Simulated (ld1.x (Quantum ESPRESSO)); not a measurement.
# Pseudopotential generation for Ce: TM, PBEsol

Aim: build the potential from the settings below, then test how well it stands in for the atom: other configurations, scattering, ghost states and the plane-wave cutoff that it needs.

Program: ld1.x (Quantum ESPRESSO) 7.5. Reference atom: PBEsol, scalar-relativistic, spherical and spin-unpolarised. All values are calculated.

## 1. Starting point

Typed settings, in words:

| Property | Result |
| --- | --- |
| element | cerium (Ce, Z = 58) |
| type | norm-conserving Troullier–Martins (Kleinman–Bylander form) |
| frozen core | [Xe] |
| valence charge | 4 |
| reference configuration | 4f1 5d1 6s2 6p0 |
| partial waves | 6p (bound, empty): rc 3.60 bohr; 5d (bound): rc 2.70 bohr; 4f (bound): rc 0.90 bohr; 6s (bound): rc 2.85 bohr |
| local potential | the s channel |
| core correction | not asked for |

The nodes and maxima of the atom's own shells, from an earlier all-electron run, set the scale for the radii.

All-electron outer shells of the reference configuration (PBEsol, scalar-relativistic, ld1.x):

```
shell  level (eV)  outermost node (bohr)  outermost maximum (bohr)
   5s      -40.61                   0.75                      1.37
   5p      -23.22                   0.81                      1.55
   4f       -5.42                      –                      0.71
   6s       -3.77                   1.82                      3.72
   5d       -3.07                   0.92                      2.18
   6p       -1.33                   2.15                      4.84
```

## 2. The generation run

Ce.in

```
 &input
   title='Ce', zed=58., rel=1, dft='PBESOL', iswitch=3,
   config='[Xe] 4f1 5d1 6s2 6p0',
   nld=4, rlderiv=3.90, eminld=-2.0, emaxld=5.0, deld=0.02
 /
 &inputp
   pseudotype=2, tm=.true., lloc=0,
   nlcc=.false.,
   file_pseudopw='Ce.UPF', file_wfcaegen='ae.wfc', file_wfcncgen='nc.wfc', file_beta='beta', file_chi='chi'
 /
4
6P  2  1   0.00   0.00  3.60  3.60  0.0
5D  3  2   1.00   0.00  2.70  2.70  0.0
4F  4  3   1.00   0.00  0.90  0.90  0.0
6S  1  0   2.00   0.00  2.85  2.85  0.0
 &test
   configts(1)='4f1 5d1 6s2 6p0'
 /
```

Command:

```
$ ld1.x < Ce.in > Ce.out
```

The output, Ce.out (without the banner and most projector matrices):

```text
     Program LD1 v.7.5
     --------------------------- All-electron run ----------------------------

     Ce
     scalar relativistic calculation

     atomic number is 58.00
     dft =PBESOL   lsd =0 sic =0 latt =0  beta=0.20 tr2=1.0E-14
     Exchange-correlation= PBESOL
                           (   1   4  10   8   0   0   0)
     mesh =1255 r(mesh) = 100.94310 a.u. xmin = -7.00 dx = 0.01250
     1 Ry =  13.60569312 eV, c = 137.03599908

     n l     nl                  e(Ry)          e(Ha)          e(eV)
     1 0     1S 1( 2.00)     -2958.5321     -1479.2660    -40252.8793
     2 0     2S 1( 2.00)      -473.7268      -236.8634     -6445.3818
     2 1     2P 1( 6.00)      -424.3235      -212.1617     -5773.2149
     3 0     3S 1( 2.00)      -101.9939       -50.9970     -1387.6982
     3 1     3P 1( 6.00)       -86.2843       -43.1422     -1173.9581
     4 0     4S 1( 2.00)       -20.6234       -10.3117      -280.5954
     4 1     4P 1( 6.00)       -15.4944        -7.7472      -210.8116
     3 2     3D 1(10.00)       -63.9573       -31.9787      -870.1839
     5 0     5S 1( 2.00)        -2.9850        -1.4925       -40.6124
     5 1     5P 1( 6.00)        -1.7070        -0.8535       -23.2247
     4 2     4D 1(10.00)        -8.1141        -4.0570      -110.3976
     4 3     4F 1( 1.00)        -0.3986        -0.1993        -5.4230
     5 2     5D 1( 1.00)        -0.2259        -0.1129        -3.0729
     6 0     6S 1( 2.00)        -0.2771        -0.1385        -3.7700
     6 1     6P 1( 0.00)        -0.0981        -0.0490        -1.3343

     final scf error:  4.6E-15 reached in  33 iterations

     Etot =  -17714.199227 Ry,   -8857.099613 Ha, -241013.958599 eV

     Ekin =   18774.876863 Ry,    9387.438431 Ha,  255445.213020 eV
     Encl =  -42917.060085 Ry,  -21458.530043 Ha, -583916.349258 eV
     Eh   =    6839.617506 Ry,    3419.808753 Ha,   93057.736867 eV
     Exc  =    -411.633511 Ry,    -205.816755 Ha,   -5600.559228 eV

     normalization and overlap integrals

     s(1S/1S) =  1.000000  <r> =   0.0246  <r2> =    0.0008  r(max) =   0.0158
     s(2S/2S) =  1.000000  <r> =   0.1052  <r2> =    0.0131  r(max) =   0.0887
     s(2P/2P) =  1.000000  <r> =   0.0924  <r2> =    0.0104  r(max) =   0.0717
     s(3S/3S) =  1.000000  <r> =   0.2788  <r2> =    0.0888  r(max) =   0.2534
     s(3P/3P) =  1.000000  <r> =   0.2768  <r2> =    0.0888  r(max) =   0.2502
     s(4S/4S) =  1.000000  <r> =   0.6375  <r2> =    0.4584  r(max) =   0.5928
     s(4P/4P) =  1.000000  <r> =   0.6750  <r2> =    0.5180  r(max) =   0.6154
     s(3D/3D) =  1.000000  <r> =   0.2537  <r2> =    0.0758  r(max) =   0.2049
     s(5S/5S) =  1.000000  <r> =   1.5165  <r2> =    2.5839  r(max) =   1.3697
     s(5P/5P) =  1.000000  <r> =   1.7596  <r2> =    3.5105  r(max) =   1.5520
     s(4D/4D) =  1.000000  <r> =   0.7445  <r2> =    0.6428  r(max) =   0.6551
     s(4F/4F) =  1.000000  <r> =   1.1046  <r2> =    1.6254  r(max) =   0.7061
     s(5D/5D) =  1.000000  <r> =   2.9501  <r2> =   10.5232  r(max) =   2.1751
     s(6S/6S) =  1.000000  <r> =   4.3238  <r2> =   21.1457  r(max) =   3.7231
     s(6P/6P) =  1.000000  <r> =   5.8520  <r2> =   39.2808  r(max) =   4.8407

     ------------------------ End of All-electron run ------------------------

     --------------------- Generating NC pseudopotential ---------------------

      Generating local pot.: lloc=0, matching radius rcloc =   2.8500

      Wfc   6P  rcut= 3.631  Using Troullier-Martins method

      Wfc   5D  rcut= 2.690  Using Troullier-Martins method

      Wfc   4F  rcut= 0.895  Using Troullier-Martins method

     ------------------- End of pseudopotential generation -------------------

     [... the all-electron block is printed once more ...]


     Computing logarithmic derivative in   3.88968
     Message from routine run_pseudo:
     Warning: convergence not achieved
     Computing logarithmic derivative in   3.88968
     Computing the partial wave expansion
       no projector for channel:   0
     R is outside the sphere for l=    1 j= 0.00
     R is outside the sphere for l=    2 j= 0.00
     R is outside the sphere for l=    3 j= 0.00

     ---------------------- Testing the pseudopotential ----------------------

     Ce
     scalar relativistic calculation

     atomic number is 58.00   valence charge is  4.00
     dft =PBESOL   lsd =0 sic =0 latt =0  beta=0.20 tr2=1.0E-14
     mesh =1255 r(mesh) = 100.94310 xmin = -7.00 dx = 0.01250

     n l     nl             e AE (Ry)        e PS (Ry)    De AE-PS (Ry)
     4 3     4F   1( 1.00)       -0.39859       -0.39824       -0.00034
     3 2     5D   1( 1.00)       -0.22586       -0.22585       -0.00000
     1 0     6S   1( 2.00)       -0.27709       -0.27709       -0.00000
     2 1     6P   1( 0.00)       -0.09807       -0.09807       -0.00000

     eps = 8.0E-12  iter =201

     Etot =  -17714.199227 Ry,   -8857.099613 Ha, -241013.958599 eV
     Etotps =    -5.473310 Ry,      -2.736655 Ha,     -74.468180 eV

     Ekin =      25.651224 Ry,      12.825612 Ha,     349.002687 eV
     Encl =      -9.484590 Ry,      -4.742295 Ha,    -129.044427 eV
     Ehrt =       4.789207 Ry,       2.394603 Ha,      65.160476 eV
     Ecxc =      -1.667610 Ry,      -0.833805 Ha,     -22.688991 eV
     Epseu=     -24.761541 Ry,     -12.380770 Ha,    -336.897925 eV

     ---------------------- End of pseudopotential test ----------------------
```

It took 3.3 s on 1 thread of Neoverse-V2, shared host. (Generation and the later configuration tests together.)

Partial waves on a coarse radial grid (AE all-electron, PS pseudo):

```tsv
r (bohr)	5d AE	5d PS	6s AE	6s PS
0.180	0.1712	0.0021	-0.1016	0.0414
0.360	-0.1118	0.0159	0.0678	0.0791
0.540	-0.2748	0.0502	0.1562	0.1098
0.720	-0.2014	0.1088	0.0131	0.1315
0.900	-0.0232	0.1891	-0.1543	0.1440
1.080	0.1664	0.2830	-0.2476	0.1493
1.260	0.3278	0.3794	-0.2570	0.1510
1.440	0.4503	0.4669	-0.2044	0.1532
1.620	0.5347	0.5370	-0.1149	0.1602
1.800	0.5869	0.5856	-0.0097	0.1755
1.980	0.6138	0.6126	0.0970	0.2027
2.160	0.6218	0.6214	0.1964	0.2439
2.340	0.6163	0.6162	0.2839	0.2984
2.520	0.6015	0.6015	0.3578	0.3598
2.700	0.5807	0.5807	0.4178	0.4178
2.880	0.5563	0.5563	0.4649	0.4649
3.060	0.5300	0.5300	0.5002	0.5002
3.240	0.5027	0.5027	0.5252	0.5252
3.420	0.4753	0.4753	0.5412	0.5412
3.600	0.4481	0.4481	0.5493	0.5493
3.780	0.4214	0.4214	0.5508	0.5508
3.960	0.3955	0.3955	0.5466	0.5466
4.140	0.3704	0.3704	0.5377	0.5377
4.320	0.3463	0.3463	0.5251	0.5251
4.500	0.3232	0.3232	0.5093	0.5093
4.680	0.3011	0.3011	0.4911	0.4911
```

## 3. Transferability test

Ce.test.in

```
 &input
   title='Ce', zed=58., rel=1, dft='PBESOL', iswitch=2,
   config='[Xe] 4f1 5d1 6s2 6p0'
 /
 &test
   file_pseudo='Ce.UPF', nconf=8,
   configts(1)='4f1 5d1 6s2 6p0',
   configts(2)='4f1 5d1 6s1 6p0',
   configts(3)='4f1 5d1 6s0 6p0',
   configts(4)='4f1 5d0 6s0 6p0',
   configts(5)='4f1 5d1 6s1 6p1',
   configts(6)='4f0 5d2 6s1 6p0',
   configts(7)='4f1 5d1 6s1.5 6p0',
   configts(8)='4f2 5d0 6s1 6p0'
 /
```

Command:

```
$ ld1.x < Ce.test.in > Ce.test.out
```

Ce.test.out, the pseudopotential blocks, each with the warnings that came before it:

```text
     Warning: convergence not achieved
     ---------------------- Testing the pseudopotential ----------------------

     Ce
     scalar relativistic calculation

     atomic number is 58.00   valence charge is  4.00
     dft =PBESOL   lsd =0 sic =0 latt =0  beta=0.20 tr2=1.0E-14
     mesh =1255 r(mesh) = 100.94310 xmin = -7.00 dx = 0.01250

     n l     nl             e AE (Ry)        e PS (Ry)    De AE-PS (Ry)
     4 3     4F   1( 1.00)       -0.39859       -0.39824       -0.00034
     3 2     5D   1( 1.00)       -0.22586       -0.22585       -0.00000
     1 0     6S   1( 2.00)       -0.27709       -0.27709       -0.00000
     2 1     6P   1( 0.00)       -0.09807       -0.09807       -0.00000

     eps = 1.8E-12  iter =201

     Etot =  -17714.199227 Ry,   -8857.099613 Ha, -241013.958600 eV
     Etotps =    -5.473310 Ry,      -2.736655 Ha,     -74.468180 eV

     Ekin =      25.651224 Ry,      12.825612 Ha,     349.002687 eV
     Encl =      -9.484590 Ry,      -4.742295 Ha,    -129.044427 eV
     Ehrt =       4.789207 Ry,       2.394603 Ha,      65.160476 eV
     Ecxc =      -1.667610 Ry,      -0.833805 Ha,     -22.688991 eV
     Epseu=     -24.761541 Ry,     -12.380770 Ha,    -336.897925 eV

     ---------------------- End of pseudopotential test ----------------------

     Warning: convergence not achieved
     ---------------------- Testing the pseudopotential ----------------------

     Ce
     [...]
     n l     nl             e AE (Ry)        e PS (Ry)    De AE-PS (Ry)
     4 3     4F   1( 1.00)       -0.83377       -0.83147       -0.00230
     3 2     5D   1( 1.00)       -0.63096       -0.63105        0.00009
     1 0     6S   1( 1.00)       -0.62599       -0.62742        0.00143
     2 1     6P   1( 0.00)       -0.39981       -0.40147        0.00166

     eps = 2.6E-11  iter =201

     Etot =  -17713.750676 Ry,   -8856.875338 Ha, -241007.855756 eV
     Etotps =    -5.024030 Ry,      -2.512015 Ha,     -68.355408 eV
     dEtot_ae =       0.448551 Ry
     dEtot_ps =       0.449280 Ry,   Delta E=      -0.000730 Ry

     [...]
     ---------------------- End of pseudopotential test ----------------------

     ---------------------- Testing the pseudopotential ----------------------

     Ce
     [...]
     n l     nl             e AE (Ry)        e PS (Ry)    De AE-PS (Ry)
     4 3     4F   1( 1.00)       -1.33911       -1.35283        0.01372  !
     3 2     5D   1( 1.00)       -1.08906       -1.08748       -0.00158
     1 0     6S   1( 0.00)       -1.00138       -0.98606       -0.01531  !
     2 1     6P   1( 0.00)       -0.72863       -0.71452       -0.01411  !

     eps = 8.5E-16  iter =  9

     Etot =  -17712.939444 Ry,   -8856.469722 Ha, -240996.818376 eV
     Etotps =    -4.215381 Ry,      -2.107691 Ha,     -57.353183 eV
     dEtot_ae =       1.259783 Ry
     dEtot_ps =       1.257929 Ry,   Delta E=       0.001854 Ry

     [...]
     ---------------------- End of pseudopotential test ----------------------

     Warning: n=4, l=3 expected 0 nodes, found 1
     ---------------------- Testing the pseudopotential ----------------------

     Ce
     [...]
     n l     nl             e AE (Ry)        e PS (Ry)    De AE-PS (Ry)
     4 3     4F   1( 1.00)       -2.10925       -2.17397        0.06472  !
     3 2     5D   1( 0.00)       -1.73585       -1.63617       -0.09968  !
     1 0     6S   1( 0.00)       -1.50786       -1.47676       -0.03110  !
     2 1     6P   1( 0.00)       -1.17120       -1.09294       -0.07826  !

     eps = 3.4E-15  iter =  7

     Etot =  -17711.532899 Ry,   -8855.766449 Ha, -240977.681355 eV
     Etotps =    -2.844441 Ry,      -1.422220 Ha,     -38.700589 eV
     dEtot_ae =       2.666328 Ry
     dEtot_ps =       2.628869 Ry,   Delta E=       0.037459 Ry

     [...]
     ---------------------- End of pseudopotential test ----------------------

     Warning: convergence not achieved
     ---------------------- Testing the pseudopotential ----------------------

     Ce
     [...]
     n l     nl             e AE (Ry)        e PS (Ry)    De AE-PS (Ry)
     4 3     4F   1( 1.00)       -0.48192       -0.48965        0.00773  !
     3 2     5D   1( 1.00)       -0.29168       -0.29244        0.00076
     1 0     6S   1( 1.00)       -0.32288       -0.32279       -0.00009
     2 1     6P   1( 1.00)       -0.13730       -0.13708       -0.00023

     eps = 4.9E-11  iter =201

     Etot =  -17714.016927 Ry,   -8857.008463 Ha, -241011.478282 eV
     Etotps =    -5.290913 Ry,      -2.645456 Ha,     -71.986538 eV
     dEtot_ae =       0.182300 Ry
     dEtot_ps =       0.182397 Ry,   Delta E=      -0.000097 Ry

     [...]
     ---------------------- End of pseudopotential test ----------------------

     Warning: convergence not achieved
     ---------------------- Testing the pseudopotential ----------------------

     Ce
     [...]
     n l     nl             e AE (Ry)        e PS (Ry)    De AE-PS (Ry)
     4 3     4F   1( 0.00)       -1.29007       -1.14643       -0.14364  !
     3 2     5D   1( 2.00)       -0.72451       -0.75274        0.02823  !
     1 0     6S   1( 1.00)       -0.66042       -0.66457        0.00416
     2 1     6P   1( 0.00)       -0.41779       -0.40339       -0.01439  !

     eps = 4.3E-12  iter =201

     Etot =  -17713.368646 Ry,   -8856.684323 Ha, -241002.657969 eV
     Etotps =    -4.690560 Ry,      -2.345280 Ha,     -63.818322 eV
     dEtot_ae =       0.830581 Ry
     dEtot_ps =       0.782750 Ry,   Delta E=       0.047831 Ry

     [...]
     ---------------------- End of pseudopotential test ----------------------

     Warning: convergence not achieved
     ---------------------- Testing the pseudopotential ----------------------

     Ce
     [...]
     n l     nl             e AE (Ry)        e PS (Ry)    De AE-PS (Ry)
     4 3     4F   1( 1.00)       -0.60641       -0.60410       -0.00231
     3 2     5D   1( 1.00)       -0.42070       -0.42058       -0.00011
     1 0     6S   1( 1.50)       -0.44719       -0.44777        0.00058
     2 1     6P   1( 0.00)       -0.24410       -0.24474        0.00064

     eps = 1.5E-12  iter =201

     Etot =  -17714.018638 Ry,   -8857.009319 Ha, -241011.501569 eV
     Etotps =    -5.292558 Ry,      -2.646279 Ha,     -72.008916 eV
     dEtot_ae =       0.180588 Ry
     dEtot_ps =       0.180753 Ry,   Delta E=      -0.000164 Ry

     [...]
     ---------------------- End of pseudopotential test ----------------------

     Warning: convergence not achieved
     ---------------------- Testing the pseudopotential ----------------------

     Ce
     [...]
     n l     nl             e AE (Ry)        e PS (Ry)    De AE-PS (Ry)
     4 3     4F   1( 2.00)       -0.46364       -0.32718       -0.13647  !
     3 2     5D   1( 0.00)       -0.54040       -0.48494       -0.05546  !
     1 0     6S   1( 1.00)       -0.58483       -0.58253       -0.00230
     2 1     6P   1( 0.00)       -0.37682       -0.38629        0.00947  !

     eps = 7.5E-11  iter =201

     Etot =  -17713.808153 Ry,   -8856.904077 Ha, -241008.637771 eV
     Etotps =    -5.043558 Ry,      -2.521779 Ha,     -68.621106 eV
     dEtot_ae =       0.391074 Ry
     dEtot_ps =       0.429752 Ry,   Delta E=      -0.038678 Ry

     [...]
     ---------------------- End of pseudopotential test ----------------------
```

Excitation and ionisation energies from 4f1 5d1 6s2 6p0, with the error of the potential. A star marks tests that logged a warning.

```tsv
valence configuration	charge	ΔE all-electron (eV)	error AE − PS (meV)
4f1 5d1 6s1 6p0 *	+1	6.103	-9.9
4f1 5d1 6s0 6p0	+2	17.140	+25
4f1 5d0 6s0 6p0 *	+3	36.277	+510
4f1 5d1 6s1 6p1 *	0	2.480	-1.3
4f0 5d2 6s1 6p0 *	+1	11.301	+651
4f1 5d1 6s1.5 6p0 *	+0.5	2.457	-2.2
4f2 5d0 6s1 6p0 *	+1	5.321	-526
```

## 4. Scattering by logarithmic derivatives

Taken from the files of the generation run. The phase is arctan(r·u′/u) with u = r·R, unwrapped, with energies in Ry. A pole is an energy at which the radial function vanishes at the test radius. The pseudo phase is shifted by a multiple of π to meet the all-electron one at the reference energy. Levels narrower than the energy grid can be missing from the poles. The last column is the largest difference on the grid between −1 and +1 Ry.

```tsv
channel	radius (bohr)	reference (Ry)	poles AE	poles PS	window around the reference with phases within 0.05 rad (Ry)	largest difference near zero (rad)
s	3.89	-0.28	0.81	0.43, 1.53	below 0.2	2.854
p	3.89	-0.10	-1.68, 1.57	1.35	-1.5 to 0.2	0.059
d	3.89	-0.23	0.05, 3.01	0.05, 3.75	below 0.7	0.081
f	3.89	-0.40	-0.38, 1.87	-0.38, 3.12	below 0.1	1.063
```

Phases (rad) along the scan:

```tsv
E (Ry)	s AE	s PS	f AE	f PS
-2.00	1.357	1.352	1.402	1.403
-1.52	1.308	1.302	1.382	1.383
-1.04	1.206	1.198	1.351	1.354
-0.56	0.839	0.830	1.280	1.290
-0.08	-0.948	-0.963	-1.894	-1.869
0.40	-1.450	-1.543	-2.147	-2.025
0.88	-1.585	-4.438	-3.608	-2.544
1.36	-1.671	-4.682	-4.516	-3.995
1.84	-1.773	-4.758	-4.704	-4.465
2.32	-2.013	-4.824	-4.819	-4.607
2.80	-3.443	-4.919	-4.998	-4.679
3.28	-4.396	-5.191	-6.140	-4.727
3.76	-4.568	-6.959	-7.558	-4.768
4.24	-4.640	-7.621	-7.739	-4.812
4.72	-4.683	-7.753	-7.811	-4.871
```

## 5. Plane-wave convergence, by spherical Bessel functions

A separate test, outside the generator: the pseudo-atom's Hamiltonian at the reference potential is diagonalised in spherical Bessel functions j_l(qr) that vanish at 20 bohr, with q² up to the cutoff.

All-electron valence levels (Ry): 6p -0.0981, 5d -0.2259, 4f -0.3986, 6s -0.2771. The lowest levels of each channel (Ry) by cutoff; the last column sums, over occupied levels, occupation times the distance from the level at 400 Ry. A positive value at high cutoff is not a bound level.

```tsv
cutoff (Ry)	p #1	d #1	f #1	s #1	Σ f·Δε (mRy)
8	-0.0977	-0.1995	0.0927	-0.2743	523.0
18	-0.0980	-0.2259	0.0927	-0.2767	491.9
35	-0.0980	-0.2259	0.0927	-0.2770	491.3
55	-0.0980	-0.2259	0.0927	-0.2771	491.1
90	-0.0980	-0.2259	0.0927	-0.2771	491.1
140	-0.0980	-0.2259	0.0926	-0.2771	491.0
230	-0.0980	-0.2259	-0.3322	-0.2771	66.2
300	-0.0980	-0.2259	-0.3942	-0.2771	4.2
400	-0.0980	-0.2259	-0.3984	-0.2771	0.0
```

The sum stays within 10 mRy from 300 Ry and within 1 mRy only somewhere over 300 Ry. The sum leaves out empty levels, which can need more. Ghost test: no level below the all-electron spectrum of its channel (p, d, f, s tested).

## 6. Results

| quantity | value |
| --- | --- |
| cutoffs for 10 and 1 mRy, occupied levels | 300 Ry and over 300 Ry |
| bound ghosts | none found |
| largest test error (AE − PS) | +651 meV, for 4f0 5d2 6s1 6p0 (one of 7 tests with a warning) |
| largest phase difference near zero energy, channels read | 2.854 rad |

**Reading.** The worst unpolarised test, 4f0 5d2 6s1 6p0, is off by 651 meV on 11.3 eV; by total energies transferability rates as poor. By its cutoff, 300 Ry for the looser tolerance, it is very hard. The tighter tolerance needs over 300 Ry, and converged work needs a cutoff nearer that. The slowest occupied level is 4f: taken alone it needs over 300 Ry to come within 1 mRy, against 15 Ry for 6s. No bound ghost shows below the valence levels. Of the channels read, s scatters worst near zero energy, by up to 2.85 rad. A step near π is an extra or missing state, not a misfit of shape. The pseudo curves have a pole with no partner nearby in the atom's: s at 1.53 Ry. At positive energy that is a spurious or a displaced resonance. These are tests on the free atom; a crystal test is still owed.
